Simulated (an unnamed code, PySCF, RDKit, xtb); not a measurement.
# CH2AlClF−: a search for the lowest isomer, part 2 of 2

Given the formula CH2AlClF− (charge -1) and nothing else, which arrangement of the atoms is the most stable in the gas at 298.15 K, and what are its properties?

xtb, the unnamed code and PySCF; isolated molecules. Earlier steps stand in the parts before.

### 11 c577 at MP2/def2-TZVPPD

File input.yaml:

```yaml
crystal:
  periodic: [false, false, false]
  atoms:
    - {symbol: C, position_ang: [-0.599602, 0.274092, 1.272618]}
    - {symbol: Al, position_ang: [-0.676690, -0.722269, -0.241894]}
    - {symbol: Cl, position_ang: [-2.013732, -2.428072, -0.613235]}
    - {symbol: F, position_ang: [0.242307, -0.570350, -1.683499]}
    - {symbol: H, position_ang: [0.088653, 1.117697, 1.406442]}
    - {symbol: H, position_ang: [-1.244395, 0.079903, 2.138387]}
basis:
  gaussian: {orbitals: def2-TZVPPD.json}
total_charge: -1
correlation: {method: mp2, frozen_orbitals: {H: 0, C: 1, Al: 5, F: 1, Cl: 5}}
```

The basis set def2-TZVPPD is read from a file made from the Basis Set Exchange's data (not shown).

Command:

```
$ dft run input.yaml --threads 2 --pin off --max-ram 4350MiB --events-out events.jsonl --progress --plain --runs-dir runs
```

What it wrote:

```text
Warning: RAYON_NUM_THREADS=2 ignored (pool sized by the plan → 2); use --threads N
Functional definition: HF
  name "HF"
  exchange = exact_x
  correlation = 0
1234 factors; integrals over basis functions are off by at most 9.4e-4 eV
mean field evaluation 1: about -22857.8569 eV, gradient 2.9e1 eV
mean field evaluation 2: about -22857.9486 eV, gradient 3.0e1 eV
mean field evaluation 4: about -22860.4568 eV, gradient 2.8e0 eV
mean field evaluation 8: about -22860.5218 eV, gradient 4.6e-1 eV
mean field evaluation 16: about -22860.5242 eV, gradient 2.6e-6 eV
mean field -22860.52416918 eV, -840.1087677975 hartree, gradient 2.6e-6 eV, S^2 0.000000; 0 other end points of the search recorded, 0 dependent functions left out
12 core orbitals not correlated: weight in the atoms' cores, before any rotation towards them, 1.000 or more for the frozen orbitals, at most 0.000 for the correlated occupied ones
reference -22860.52416918 eV, -840.1087677975 hartree; 12, 12 occupied and 186, 186 virtual orbitals, 1234 factors
second order -19.29840166 eV of doubles, -0.00000000 eV of singles
Total energy: -22879.82257084 eV, -840.8179709776 hartree
```

Wall time 7.2 s (2 threads of Intel Xeon Platinum 8259CL at 2.50GHz (Skylake/Cascade Lake), shared host).

### 12 c577t at CCSD(T)/def2-SVPD

File input.yaml:

```yaml
crystal:
  periodic: [false, false, false]
  atoms:
    - {symbol: C, position_ang: [-0.530093, 0.253111, 1.214430]}
    - {symbol: Al, position_ang: [-0.178804, -0.995507, -0.283136]}
    - {symbol: Cl, position_ang: [-1.790366, -2.577375, -0.232035]}
    - {symbol: F, position_ang: [-0.382774, -0.184428, -1.803462]}
    - {symbol: H, position_ang: [0.148891, 0.434591, 2.060910]}
    - {symbol: H, position_ang: [-1.470313, 0.820609, 1.322112]}
basis:
  gaussian:
    orbitals: def2-SVPD
total_charge: -1
magnetization:
  spin_polarized: true
  initial_magnetization: 2
correlation:
  method: ccsd_t
  frozen_orbitals: {H: 0, C: 1, Al: 5, F: 1, Cl: 5}
scf:
  omitted_lower_state_checks: [cluster_reference]
```

Command:

```
$ dft run input.yaml --threads 2 --pin off --max-ram 4350MiB --events-out events.jsonl --progress --plain --runs-dir runs
```

What it wrote (excerpt; [...] marks lines left out):

```text
Warning: RAYON_NUM_THREADS=2 ignored (pool sized by the plan → 2); use --threads N
[... 2 set-up lines as earlier in the session ...]
[...]
1039 factors; integrals over basis functions are off by at most 1.2e-3 eV
[...]
mean field -22849.65127466 eV, -839.7091962938 hartree, gradient 3.0e-6 eV, S^2 2.012157; 0 other end points of the search recorded, 0 dependent functions left out
12 core orbitals not correlated: weight in the atoms' cores, before any rotation towards them, 1.000 or more for the frozen orbitals, at most 0.000 for the correlated occupied ones
reference -22849.65127466 eV, -839.7091962938 hartree; 13, 11 occupied and 85, 87 virtual orbitals, 1039 factors
second order -14.33666016 eV of doubles, -0.00000000 eV of singles
cycle   1  -14.84945413 eV  change   -5.1e-1 eV  update   9.5e-2
[...]
cycle  11  -15.27559667 eV  change    1.0e-5 eV  update   1.7e-5
perturbative correction -0.39945800 eV, -0.0146798106 hartree
Total energy: -22865.32632932 eV, -840.2852439278 hartree
Checks for a lower state left out: cluster_reference
```

Wall time 31 s (2 threads of Intel Xeon Platinum 8259CL at 2.50GHz (Skylake/Cascade Lake), shared host); peak memory 0.99 GiB.

### 13 Free energies and the winner

Energies in kcal/mol from c577; G adds the thermal terms to the CCSD(T)/def2-SVPD + MP2/def2-TZVPPD - MP2/def2-SVPD energy. The columns left of the relaxed level are at the tight-binding geometries.

```
label                SMILES     spin  r2SCAN-D4/def2-SVPD  PBE0-D3(BJ)/def2-SVPD  HF/def2-SVPD  MP2/def2-SVPD  CCSD(T)/def2-SVPD + MP2/def2-TZVPPD - MP2/def2-SVPD     G  share at equilibrium     T1
 c577   [CH2-][Al]([F])[Cl]  singlet                  0.0                    0.0           0.0            0.0                                                  0.0   0.0               100.0 %  0.014
c577t   [CH2-][Al]([F])[Cl]  triplet                 55.2                   24.2           2.4           29.0                                                 29.4  27.1               < 0.1 %  0.015
c610a  [CH][Al@H-]([F])[Cl]  triplet                 31.9                   38.2           5.5           41.1                                                 39.7  34.7               < 0.1 %  0.014
```

Lowest found: c577, `[CH2-][Al]([F])[Cl]`, a singlet of point group Cs. Bond lengths: C1–Al2 1.815 Å, Al2–Cl3 2.199 Å, Al2–F4 1.716 Å, C1–H5 1.097 Å, C1–H6 1.097 Å. Angles: C1–Al2–Cl3 126.4°, C1–Al2–F4 129.0°, Cl3–Al2–F4 104.6°, Al2–C1–H5 123.4°, Al2–C1–H6 122.5°, H5–C1–H6 114.1°.

```xyz
6

C    -0.5996    0.2741    1.2726
Al   -0.6767   -0.7223   -0.2419
Cl   -2.0137   -2.4281   -0.6132
F     0.2423   -0.5704   -1.6835
H     0.0887    1.1177    1.4064
H    -1.2444    0.0799    2.1384
```

### 14 Density, orbitals and dipole (PBE0/def2-TZVPD)

File input.yaml:

```yaml
crystal:
  periodic: [false, false, false]
  atoms:
    - symbol: C
      position_ang: [-0.599602, 0.274092, 1.272618]
    - symbol: Al
      position_ang: [-0.676690, -0.722269, -0.241894]
    - symbol: Cl
      position_ang: [-2.013732, -2.428072, -0.613235]
    - symbol: F
      position_ang: [0.242307, -0.570350, -1.683499]
    - symbol: H
      position_ang: [0.088653, 1.117697, 1.406442]
    - symbol: H
      position_ang: [-1.244395, 0.079903, 2.138387]
basis:
  gaussian:
    orbitals: def2-TZVPD
total_charge: -1
hamiltonian:
  xc: {name: PBE0}
output:
  forces: true
  orbitals: {seedname: orbitals}
```

Command:

```
$ dft run input.yaml --threads 2 --pin off --max-ram 4350MiB --events-out events.jsonl --progress --plain --runs-dir runs
```

What it wrote (excerpt; [...] marks lines left out):

```text
Warning: RAYON_NUM_THREADS=2 ignored (pool sized by the plan → 2); use --threads N
[... 2 set-up lines as earlier in the session ...]
[...]
1075 factors; their error is unknown
[...]
mean field -22901.50023365 eV, -841.6146103924 hartree, gradient 1.4e-5 eV, S^2 0.000000; 0 other end points of the search recorded, 0 dependent functions left out
[...]
reference -22901.50027716 eV, -841.6146119913 hartree; 24, 24 occupied and 160, 160 virtual orbitals, 1075 factors
Total energy: -22901.50027716 eV, -841.6146119913 hartree
Atom 0 at    -0.599602     0.274092     1.272618 Å, force     0.009350     0.112038     0.169007 eV/Å
Atom 1 at    -0.676690    -0.722269    -0.241894 Å, force     0.193194    -0.103459    -0.528222 eV/Å
Atom 2 at    -2.013732    -2.428072    -0.613235 Å, force     0.129602     0.174314     0.050912 eV/Å
Atom 3 at     0.242307    -0.570350    -1.683499 Å, force    -0.325349    -0.035694     0.540469 eV/Å
Atom 4 at     0.088653     1.117697     1.406442 Å, force    -0.181648    -0.211160    -0.016212 eV/Å
Atom 5 at    -1.244395     0.079903     2.138387 Å, force     0.174852     0.063961    -0.215955 eV/Å
Dipole moment:    -0.150960    -0.418845    -0.418110 e Å
```

Wall time 5.4 s (2 threads of Intel Xeon Platinum 8259CL at 2.50GHz (Skylake/Cascade Lake), shared host).

### 15 Frequencies after a tight-binding relaxation (GFN2-xTB)

File start.xyz:

```xyz
6
c577
C     -0.599602     0.274092     1.272618
Al    -0.676690    -0.722269    -0.241894
Cl    -2.013732    -2.428072    -0.613235
F      0.242307    -0.570350    -1.683499
H      0.088653     1.117697     1.406442
H     -1.244395     0.079903     2.138387
```

Command:

```
$ xtb start.xyz --gfn 2 --ohess tight --chrg -1
```

What it wrote (excerpt; [...] marks lines left out):

```text
* xtb version 6.7.1
[...]
          :  # basis functions                  30          :
[...]
          :  # electrons                        24          :
[...]
          :  Hamiltonian                  GFN2-xTB          :
[...]
          :  net charge                         -1          :
          :  unpaired electrons                  0          :
[...]
   *** convergence criteria satisfied after 15 iterations ***
[...]
   *** GEOMETRY OPTIMIZATION CONVERGED AFTER 19 ITERATIONS ***
[...]
   *** convergence criteria satisfied after 3 iterations ***
[...]
         ::                     SUMMARY                     ::
         :::::::::::::::::::::::::::::::::::::::::::::::::::::
         :: total energy             -13.810558434464 Eh    ::
         :: gradient norm              0.000484148863 Eh/a0 ::
         :: HOMO-LUMO gap              2.689927874003 eV    ::
         ::.................................................::
         :: SCC energy               -13.867824205698 Eh    ::
         :: -> isotropic ES            0.152936802058 Eh    ::
         :: -> anisotropic ES          0.003473489451 Eh    ::
         :: -> anisotropic XC         -0.000677103324 Eh    ::
         :: -> dispersion             -0.003395424595 Eh    ::
         :: repulsion energy           0.057265771233 Eh    ::
         :: add. restraining           0.000000000000 Eh    ::
         :: total charge              -1.000000000000 e     ::
         :::::::::::::::::::::::::::::::::::::::::::::::::::::
[...]
        12        2.0000           -0.1237807              -3.3682 (HOMO)
        13                         -0.0249279              -0.6783 (LUMO)
[...]
     #   Z          covCN         q      C6AA      α(0)
     1   6 C        2.687    -0.317    36.900     9.941
     2  13 Al       2.288     0.269   114.362    23.134
     3  17 Cl       0.765    -0.445   113.570    16.302
     4   9 F        0.671    -0.360    13.051     4.265
     5   1 H        0.925    -0.079     4.865     3.449
     6   1 H        0.925    -0.068     4.566     3.341
[...]
          | TOTAL ENERGY              -13.810558434485 Eh   |
          | TOTAL ENTHALPY            -13.779167766531 Eh   |
          | TOTAL FREE ENERGY         -13.816696565892 Eh   |
          | GRADIENT NORM               0.000484134608 Eh/α |
[...]
```

### 16 Electronic excitations (TD-B3LYP/def2-SVPD)

An in-house driver calls PySCF's response routines at TD-B3LYP/def2-SVPD; it has no typed input.

What it wrote:

```text
coarse grid: 6664 points
cycle   1  E = -841.3884227120  dE =  5.482e-02  |g| = 8.501e-01  |ddm| = 2.937e+00
cycle   2  E = -840.9457399476  dE =  4.427e-01  |g| = 1.484e+00  |ddm| = 3.100e+00
cycle   3  E = -841.5663632003  dE = -6.206e-01  |g| = 1.520e-01  |ddm| = 2.445e+00
cycle   4  E = -841.5730787019  dE = -6.716e-03  |g| = 8.230e-02  |ddm| = 3.097e-01
cycle   5  E = -841.5745303145  dE = -1.452e-03  |g| = 2.912e-02  |ddm| = 9.198e-02
cycle   6  E = -841.5747020858  dE = -1.718e-04  |g| = 5.947e-03  |ddm| = 3.273e-02
cycle   7  E = -841.5747134368  dE = -1.135e-05  |g| = 1.419e-03  |ddm| = 9.184e-03
cycle   8  E = -841.5747140679  dE = -6.311e-07  |g| = 3.121e-04  |ddm| = 2.351e-03
final grid: 57192 points
cycle   9  E = -841.6725987339  dE = -1.170e-05  |g| = 2.959e-03  |ddm| = 2.641e-02
cycle  10  E = -841.6725936084  dE =  5.126e-06  |g| = 5.114e-03  |ddm| = 9.006e-03
cycle  11  E = -841.6726008697  dE = -7.261e-06  |g| = 6.397e-04  |ddm| = 6.289e-03
cycle  12  E = -841.6726009952  dE = -1.255e-07  |g| = 9.782e-05  |ddm| = 8.830e-04
cycle  13  E = -841.6726009977  dE = -2.516e-09  |g| = 2.902e-05  |ddm| = 1.659e-04
cycle  14  E = -841.6726009979  dE = -1.405e-10  |g| = 1.477e-05  |ddm| = 3.946e-05
converged SCF energy = -841.6726009979

Static polarisability (au): isotropic 75.287, principal 63.667 76.301 85.892

Singlet excitations
state   eV       nm        f      main configurations
  1   2.4496    506.1   0.05198   H->L 0.99
  2   4.0413    306.8   0.02500   H->L+1 0.89
  3   4.3086    287.8   0.00247   H->L+3 0.88
  4   4.6132    268.8   0.02710   H->L+4 0.88
  5   4.6917    264.3   0.12196   H->L+2 0.93
  6   4.9143    252.3   0.00022   H->L+5 0.97
  7   5.2249    237.3   0.01575   H->L+7 0.62, H->L+8 0.30
  8   5.2378    236.7   0.03038   H->L+6 0.99

Triplet excitations (Tamm-Dancoff, eV): 2.1419 3.3383 3.9626
```

The roots found:

```
excited state  energy (eV)  strength
            1        2.450    0.0520
            2        4.041    0.0250
            3        4.309    0.0025
            4        4.613    0.0271
            5        4.692    0.1220
            6        4.914    0.0002
            7        5.225    0.0158
            8        5.238    0.0304
```

### 17 NMR shieldings (GIAO PBE0/pcSseg-1)

An in-house driver calls PySCF's response routines at GIAO PBE0/pcSseg-1; it has no typed input.

What it wrote:

```text
coarse grid: 6664 points
cycle   1  E = -841.2936507641  dE =  5.709e-02  |g| = 8.389e-01  |ddm| = 2.258e+00
cycle   2  E = -841.0269785555  dE =  2.667e-01  |g| = 1.279e+00  |ddm| = 1.755e+00
cycle   3  E = -841.4498830001  dE = -4.229e-01  |g| = 1.655e-01  |ddm| = 1.276e+00
cycle   4  E = -841.4579458690  dE = -8.063e-03  |g| = 6.243e-02  |ddm| = 2.124e-01
cycle   5  E = -841.4586295534  dE = -6.837e-04  |g| = 2.001e-02  |ddm| = 4.475e-02
cycle   6  E = -841.4587012687  dE = -7.172e-05  |g| = 4.597e-03  |ddm| = 1.879e-02
cycle   7  E = -841.4587074760  dE = -6.207e-06  |g| = 1.068e-03  |ddm| = 5.151e-03
final grid: 57192 points
cycle   8  E = -841.4861240792  dE = -1.999e-05  |g| = 4.205e-03  |ddm| = 8.935e-03
cycle   9  E = -841.4861187473  dE =  5.332e-06  |g| = 5.604e-03  |ddm| = 7.612e-03
cycle  10  E = -841.4861271628  dE = -8.415e-06  |g| = 1.184e-03  |ddm| = 5.579e-03
cycle  11  E = -841.4861275447  dE = -3.820e-07  |g| = 2.102e-04  |ddm| = 1.185e-03
cycle  12  E = -841.4861275522  dE = -7.421e-09  |g| = 6.112e-05  |ddm| = 1.621e-04
cycle  13  E = -841.4861275527  dE = -5.426e-10  |g| = 1.610e-05  |ddm| = 5.135e-05
converged SCF energy = -841.4861275527

GIAO shielding tensors (ppm)
atom      isotropic    diamagn.    paramagn.     s11        s22        s33       span
  0 C      195.333     253.902     -58.569    174.545    191.416    220.038     45.493
  1 Al     399.423     796.149    -396.726    283.067    373.715    541.487    258.421
  2 Cl    1009.912    1149.691    -139.779    925.572   1009.936   1094.227    168.655
  3 F      344.177     474.262    -130.085    309.187    322.793    400.549     91.363
  4 H       32.062      31.993       0.069     27.687     28.750     39.748     12.061
  5 H       31.958      30.962       0.996     27.543     30.280     38.053     10.509
```

Isotropic shieldings, averaged over atoms that the bond graph makes equivalent (absolute, not shifts):

```
 atoms  shielding (ppm)
    C1            195.3
   Al2            399.4
   Cl3           1009.9
    F4            344.2
H5, H6            32.01
```

### 18 One electron fewer at the same geometry (PBE0/def2-TZVPD)

File input.yaml:

```yaml
crystal:
  periodic: [false, false, false]
  atoms:
    - {symbol: C, position_ang: [-0.599602, 0.274092, 1.272618]}
    - {symbol: Al, position_ang: [-0.676690, -0.722269, -0.241894]}
    - {symbol: Cl, position_ang: [-2.013732, -2.428072, -0.613235]}
    - {symbol: F, position_ang: [0.242307, -0.570350, -1.683499]}
    - {symbol: H, position_ang: [0.088653, 1.117697, 1.406442]}
    - {symbol: H, position_ang: [-1.244395, 0.079903, 2.138387]}
basis:
  gaussian: {orbitals: def2-TZVPD}
magnetization: {spin_polarized: true, initial_magnetization: 1}
hamiltonian: {xc: {name: PBE0}}
```

Command:

```
$ dft run input.yaml --threads 2 --pin off --max-ram 4350MiB --events-out events.jsonl --progress --plain --runs-dir runs
```

What it wrote:

```text
Warning: RAYON_NUM_THREADS=2 ignored (pool sized by the plan → 2); use --threads N
[... 2 set-up lines as earlier in the session ...]
  parameter a = 0.25
  parameter kappa = 0.804
  parameter beta = 0.06672455060314922
  exchange = (1 - a)*pbe_x(kappa = kappa, mu = beta*pi^2/3) + a*exact_x
  correlation = pbe_c(beta = beta)
1075 factors; their error is unknown
mean field evaluation 1: about -22893.8836 eV, gradient 3.8e1 eV
mean field evaluation 2: about -22889.0538 eV, gradient 5.5e1 eV
mean field evaluation 4: about -22899.4324 eV, gradient 2.1e0 eV
mean field evaluation 8: about -22899.4505 eV, gradient 5.1e-2 eV
mean field evaluation 16: about -22899.4933 eV, gradient 6.5e-5 eV
mean field -22899.49332729 eV, -841.5408579438 hartree, gradient 6.5e-5 eV, S^2 0.753860; 0 other end points of the search recorded, 0 dependent functions left out
reference -22899.49337241 eV, -841.5408596018 hartree; 24, 23 occupied and 160, 161 virtual orbitals, 1075 factors
Total energy: -22899.49337241 eV, -841.5408596018 hartree
```

Run time: 7.5 s. Hardware: 2 threads of Intel Xeon Platinum 8259CL at 2.50GHz (Skylake/Cascade Lake), shared host; peak memory 0.52 GiB.

Difference from the parent: 2.01 eV.

### 19 The triplet at the same geometry (PBE0/def2-TZVPD)

input.yaml, as its differences from that of step 18:

```diff
@@ -11,3 +11,4 @@
   gaussian: {orbitals: def2-TZVPD}
-magnetization: {spin_polarized: true, initial_magnetization: 1}
-hamiltonian: {xc: {name: PBE0}}
+total_charge: -1
+magnetization: {spin_polarized: true, initial_magnetization: 2}
+hamiltonian: {xc: pbe0}
```

Command:

```
$ dft run input.yaml --threads 2 --pin off --max-ram 4350MiB --events-out events.jsonl --progress --plain --runs-dir runs
```

What it wrote (excerpt; [...] marks lines left out):

```text
Warning: RAYON_NUM_THREADS=2 ignored (pool sized by the plan → 2); use --threads N
[... 7 set-up lines as earlier in the session ...]
1075 factors; their error is unknown
mean field evaluation 1: about -22893.4123 eV, gradient 3.0e1 eV
mean field evaluation 2: about -22884.8878 eV, gradient 4.5e1 eV
mean field evaluation 4: about -22899.2707 eV, gradient 3.4e0 eV
mean field evaluation 8: about -22899.3138 eV, gradient 1.1e-1 eV
mean field evaluation 16: about -22899.3569 eV, gradient 6.8e-4 eV
mean field -22899.35687301 eV, -841.5358433415 hartree, gradient 5.4e-5 eV, S^2 2.004434; 4 other end points of the search recorded, 0 dependent functions left out
reference -22899.35690902 eV, -841.5358446648 hartree; 25, 23 occupied and 159, 161 virtual orbitals, 1075 factors
Total energy: -22899.35690902 eV, -841.5358446648 hartree
```

Wall time 11 s (2 threads of Intel Xeon Platinum 8259CL at 2.50GHz (Skylake/Cascade Lake), shared host); peak memory 0.53 GiB.

It lies 2.14 eV above the singlet.

### 20 Stability of the closed-shell solution (PBE0/def2-SVP)

File input.py:

```python
from pyscf import gto, dft

system = gto.M(
    atom=[
    ('C', (-0.599602, 0.274092, 1.272618)),
    ('Al', (-0.676690, -0.722269, -0.241894)),
    ('Cl', (-2.013732, -2.428072, -0.613235)),
    ('F', (0.242307, -0.570350, -1.683499)),
    ('H', (0.088653, 1.117697, 1.406442)),
    ('H', (-1.244395, 0.079903, 2.138387)),
],
    charge=-1,
    max_memory=3100,
    basis='def2-svp',
    verbose=3,
)

myscf = dft.RKS(system)
myscf.xc = 'pbe0'
myscf = myscf.density_fit(auxbasis='def2-universal-jkfit')
myscf.max_cycle = 100
myscf.grids.level = 3
myscf.kernel()
if not myscf.converged:
    myscf = myscf.newton().run(myscf.mo_coeff, myscf.mo_occ)

etot = myscf.e_tot
print('E(%s) = %.9f' % ('PBE0', etot))
mo_i, mo_e, stable_i, stable_e = myscf.stability(internal=True, external=True, return_status=True)
print('stable: internal', stable_i, 'external', stable_e)
```

Command:

```
$ OMP_NUM_THREADS=2 python input.py
```

What it wrote:

```text
converged SCF energy = -841.185824797927
E(PBE0) = -841.185824798
<class 'pyscf.df.df_jk.DFRKS'> wavefunction is stable in the internal stability analysis
<class 'pyscf.df.df_jk.DFRKS'> wavefunction is stable in the real -> complex stability analysis
<class 'pyscf.df.df_jk.DFRKS'> wavefunction is stable in the RHF/RKS -> UHF/UKS stability analysis
stable: internal True external True
```

### 21 What came out

The summary covers parts 1 to 2.

| quantity | value |
| --- | --- |
| lowest structure found | [CH2-][Al]([F])[Cl], singlet, Cs |
| next finalist | [CH2-][Al]([F])[Cl], triplet, 27.1 kcal/mol higher in G |
| share at equilibrium, among the finalists | 100.0 % |
| funnel | 25 starts, 15 minima at GFN2-xTB, 8 screening runs, 1 rescued, 3 relaxed, 3 ranked |
| harmonic wavenumbers, lowest and highest (PBE0-D3(BJ)/def2-SVPD) | 164 and 3198 cm⁻¹ |
| rotational constants, same geometry | 0.1984, 0.1029, 0.06775 cm⁻¹ |
| HOMO energy (PBE0/def2-TZVPD) | -0.23 eV |
| LUMO energy (PBE0/def2-TZVPD) | 3.22 eV |
| HOMO–LUMO gap (to an unbound level, set by the basis) (PBE0/def2-TZVPD) | 3.46 eV |
| lowest excitation (TD-B3LYP/def2-SVPD) | 2.45 eV (f = 0.052) |
| strongest of the states computed, same level | 4.69 eV (f = 0.122) |
| lowest triplet excitation, same level, Tamm-Dancoff | 2.14 eV |
| vertical detachment energy | 2.01 eV |
| vertical triplet less singlet | +2.14 eV |

In words: The search ends on `[CH2-][Al]([F])[Cl]`. The margin of 27.1 kcal/mol over the next finalist is beyond the usual error of the last level; it says nothing of structures that weren't ranked. r2SCAN-D4/def2-SVPD, PBE0-D3(BJ)/def2-SVPD, HF/def2-SVPD and MP2/def2-SVPD already put its bonding pattern lowest among the structures in one piece. In an anion, excitations above the detachment energy lie in the continuum and hang on the basis, so they needn't be bound states. Lowest found is not proven lowest: the search is finite, and each finalist counts with one conformer. Patterns outside the rules of the enumeration were met only by chance.
